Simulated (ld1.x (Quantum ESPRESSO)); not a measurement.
**A TM potential for Pb, from input to tests**

Do these settings give a usable potential? It is generated, then checked for transferability, scattering, ghosts and hardness.

Method: ld1.x (Quantum ESPRESSO) 7.5, PBE, scalar-relativistic.

**1. Settings**

The settings as typed:

```
element                 : lead (Pb, Z = 82)
type                    : norm-conserving Troullier–Martins (Kleinman–Bylander form)
frozen core             : [Xe] 4f14
valence charge          : 14
reference configuration : 5d10 6s2 6p1 (charge +1)
partial waves           : 6s (bound): rc 1.50 bohr; 5d (bound): rc 1.75 bohr; 6p (bound): rc 1.95 bohr
local potential         : the p channel
core correction         : Bessel-smoothed model core, default radius (core density twice the valence density)
```

**2. The generation run**

Pb.in

```
 &input
   title='Pb', zed=82., rel=1, dft='PBE', iswitch=3,
   config='[Xe] 4f14 5d10 6s2 6p1',
   nld=3, rlderiv=2.15, eminld=-4.0, emaxld=5.0, deld=0.02
 /
 &inputp
   pseudotype=2, tm=.true., lloc=1,
   nlcc=.true., new_core_ps=.true.,
   file_pseudopw='Pb.UPF', file_wfcaegen='ae.wfc', file_wfcncgen='nc.wfc', file_beta='beta', file_chi='chi'
 /
3
6S  1  0   2.00   0.00  1.50  1.50  0.0
5D  3  2  10.00   0.00  1.75  1.75  0.0
6P  2  1   1.00   0.00  1.95  1.95  0.0
 &test
   configts(1)='5d10 6s2 6p1'
 /
```

Command:

```sh
ld1.x < Pb.in > Pb.out
```

The output, Pb.out (without the banner and most projector matrices):

```text
     Program LD1 v.7.5
     --------------------------- All-electron run ----------------------------

     Pb
     scalar relativistic calculation

     atomic number is 82.00
     dft =PBE   lsd =0 sic =0 latt =0  beta=0.20 tr2=1.0E-14
     Exchange-correlation= PBE
                           (   1   4   3   4   0   0   0)
     mesh =1281 r(mesh) =  98.81810 a.u. xmin = -7.00 dx = 0.01250
     1 Ry =  13.60569312 eV, c = 137.03599908

     n l     nl                  e(Ry)          e(Ha)          e(eV)
     1 0     1S 1( 2.00)     -6478.6369     -3239.3184    -88146.3450
     2 0     2S 1( 2.00)     -1159.2244      -579.6122    -15772.0516
     2 1     2P 1( 6.00)      -994.2123      -497.1062    -13526.9477
     3 0     3S 1( 2.00)      -278.7052      -139.3526     -3791.9778
     3 1     3P 1( 6.00)      -231.4026      -115.7013     -3148.3921
     4 0     4S 1( 2.00)       -63.5396       -31.7698      -864.5006
     4 1     4P 1( 6.00)       -48.0417       -24.0208      -653.6406
     3 2     3D 1(10.00)      -183.2161       -91.6080     -2492.7820
     5 0     5S 1( 2.00)       -11.1616        -5.5808      -151.8614
     5 1     5P 1( 6.00)        -6.8750        -3.4375       -93.5391
     4 2     4D 1(10.00)       -30.1197       -15.0599      -409.8000
     4 3     4F 1(14.00)       -10.3338        -5.1669      -140.5987
     5 2     5D 1(10.00)        -2.1206        -1.0603       -28.8521
     6 0     6S 1( 2.00)        -1.4132        -0.7066       -19.2274
     6 1     6P 1( 1.00)        -0.7244        -0.3622        -9.8562

     final scf error:  5.3E-15 reached in  28 iterations

     Etot =  -41763.341466 Ry,  -20881.670733 Ha, -568219.207784 eV

     Ekin =   47221.810393 Ry,   23610.905196 Ha,  642485.460915 eV
     Encl = -104246.211916 Ry,  -52123.105958 Ha,-1418341.968559 eV
     Eh   =   16033.452993 Ry,    8016.726497 Ha,  218146.241125 eV
     Exc  =    -772.392937 Ry,    -386.196468 Ha,  -10508.941266 eV

     normalization and overlap integrals

     s(1S/1S) =  1.000000  <r> =   0.0160  <r2> =    0.0004  r(max) =   0.0099
     s(2S/2S) =  1.000000  <r> =   0.0676  <r2> =    0.0054  r(max) =   0.0575
     s(2P/2P) =  1.000000  <r> =   0.0614  <r2> =    0.0046  r(max) =   0.0476
     s(3S/3S) =  1.000000  <r> =   0.1745  <r2> =    0.0348  r(max) =   0.1601
     s(3P/3P) =  1.000000  <r> =   0.1765  <r2> =    0.0361  r(max) =   0.1622
     s(4S/4S) =  1.000000  <r> =   0.3842  <r2> =    0.1665  r(max) =   0.3609
     s(4P/4P) =  1.000000  <r> =   0.4100  <r2> =    0.1909  r(max) =   0.3842
     s(3D/3D) =  1.000000  <r> =   0.1599  <r2> =    0.0299  r(max) =   0.1311
     s(5S/5S) =  1.000000  <r> =   0.8535  <r2> =    0.8161  r(max) =   0.7932
     s(5P/5P) =  1.000000  <r> =   0.9771  <r2> =    1.0769  r(max) =   0.8766
     s(4D/4D) =  1.000000  <r> =   0.4310  <r2> =    0.2143  r(max) =   0.3890
     s(4F/4F) =  1.000000  <r> =   0.4539  <r2> =    0.2467  r(max) =   0.3520
     s(5D/5D) =  1.000000  <r> =   1.3002  <r2> =    1.9666  r(max) =   1.0707
     s(6S/6S) =  1.000000  <r> =   2.2449  <r2> =    5.6905  r(max) =   1.9509
     s(6P/6P) =  1.000000  <r> =   3.0155  <r2> =   10.3757  r(max) =   2.5050

     ------------------------ End of All-electron run ------------------------

     --------------------- Generating NC pseudopotential ---------------------

      Generating local pot.: lloc=1, matching radius rcloc =   1.9500

      Computing core charge for nlcc:

       r > 0.89 : true rho core
      Core charge pseudized with two Bessel functions
      Integrated core pseudo-charge :  20.78

      Wfc   6S  rcut= 1.482  Using Troullier-Martins method

      Wfc   5D  rcut= 1.765  Using Troullier-Martins method

     ------------------- End of pseudopotential generation -------------------

     [... the all-electron block is printed once more ...]


     Computing logarithmic derivative in   2.14266
     Computing logarithmic derivative in   2.14266
     Computing the partial wave expansion
     R is outside the sphere for l=    0 j= 0.00
       no projector for channel:   1
     R is outside the sphere for l=    2 j= 0.00

     ---------------------- Testing the pseudopotential ----------------------

     Pb
     scalar relativistic calculation

     atomic number is 82.00   valence charge is 14.00
     dft =PBE   lsd =0 sic =0 latt =0  beta=0.20 tr2=1.0E-14
     mesh =1281 r(mesh) =  98.81810 xmin = -7.00 dx = 0.01250

     n l     nl             e AE (Ry)        e PS (Ry)    De AE-PS (Ry)
     3 2     5D   1(10.00)       -2.12059       -2.12060        0.00001
     1 0     6S   1( 2.00)       -1.41319       -1.41317       -0.00001
     2 1     6P   1( 1.00)       -0.72442       -0.72441       -0.00000

     eps = 4.7E-15  iter = 10

     Etot =  -41763.341466 Ry,  -20881.670733 Ha, -568219.207784 eV
     Etotps =  -176.615407 Ry,     -88.307704 Ha,   -2402.975031 eV

     Ekin =      72.172334 Ry,      36.086167 Ha,     981.954626 eV
     Encl =    -198.472721 Ry,     -99.236361 Ha,   -2700.358936 eV
     Ehrt =      98.868837 Ry,      49.434419 Ha,    1345.179060 eV
     Ecxc =     -76.197300 Ry,     -38.098650 Ha,   -1036.717078 eV
     (Ecc =     -55.467475 Ry,     -27.733737 Ha,    -754.673438 eV)
     Epseu=     -72.986557 Ry,     -36.493279 Ha,    -993.032702 eV

     ---------------------- End of pseudopotential test ----------------------
```

It took 1.4 s on 1 thread of Neoverse-V2, shared host. (Generation and the later configuration tests together.)

Partial waves on a coarse radial grid (AE all-electron, PS pseudo):

| r (bohr) | 6p AE | 6p PS | 5d AE | 5d PS |
| --- | --- | --- | --- | --- |
| 0.098 | -0.0936 | 0.0041 | 0.3373 | 0.0037 |
| 0.195 | -0.0095 | 0.0158 | -0.0711 | 0.0279 |
| 0.292 | 0.1748 | 0.0338 | -0.4654 | 0.0876 |
| 0.390 | 0.1329 | 0.0564 | -0.4243 | 0.1900 |
| 0.488 | -0.0269 | 0.0813 | -0.1262 | 0.3293 |
| 0.585 | -0.1776 | 0.1059 | 0.2237 | 0.4884 |
| 0.682 | -0.2687 | 0.1288 | 0.5268 | 0.6483 |
| 0.780 | -0.2935 | 0.1495 | 0.7513 | 0.7897 |
| 0.878 | -0.2634 | 0.1680 | 0.8932 | 0.8955 |
| 0.975 | -0.1968 | 0.1853 | 0.9651 | 0.9581 |
| 1.072 | -0.1090 | 0.2033 | 0.9855 | 0.9798 |
| 1.170 | -0.0109 | 0.2242 | 0.9693 | 0.9668 |
| 1.268 | 0.0882 | 0.2502 | 0.9288 | 0.9284 |
| 1.365 | 0.1818 | 0.2824 | 0.8743 | 0.8745 |
| 1.463 | 0.2689 | 0.3225 | 0.8113 | 0.8115 |
| 1.560 | 0.3458 | 0.3692 | 0.7460 | 0.7460 |
| 1.658 | 0.4136 | 0.4209 | 0.6800 | 0.6800 |
| 1.755 | 0.4709 | 0.4722 | 0.6168 | 0.6168 |
| 1.852 | 0.5188 | 0.5189 | 0.5569 | 0.5569 |
| 1.950 | 0.5583 | 0.5583 | 0.5003 | 0.5003 |
| 2.047 | 0.5892 | 0.5892 | 0.4486 | 0.4486 |
| 2.145 | 0.6130 | 0.6130 | 0.4008 | 0.4008 |
| 2.242 | 0.6300 | 0.6300 | 0.3577 | 0.3577 |
| 2.340 | 0.6412 | 0.6412 | 0.3183 | 0.3183 |
| 2.438 | 0.6472 | 0.6472 | 0.2828 | 0.2828 |
| 2.535 | 0.6486 | 0.6486 | 0.2512 | 0.2512 |

(Part 1 of 2 ends here.)
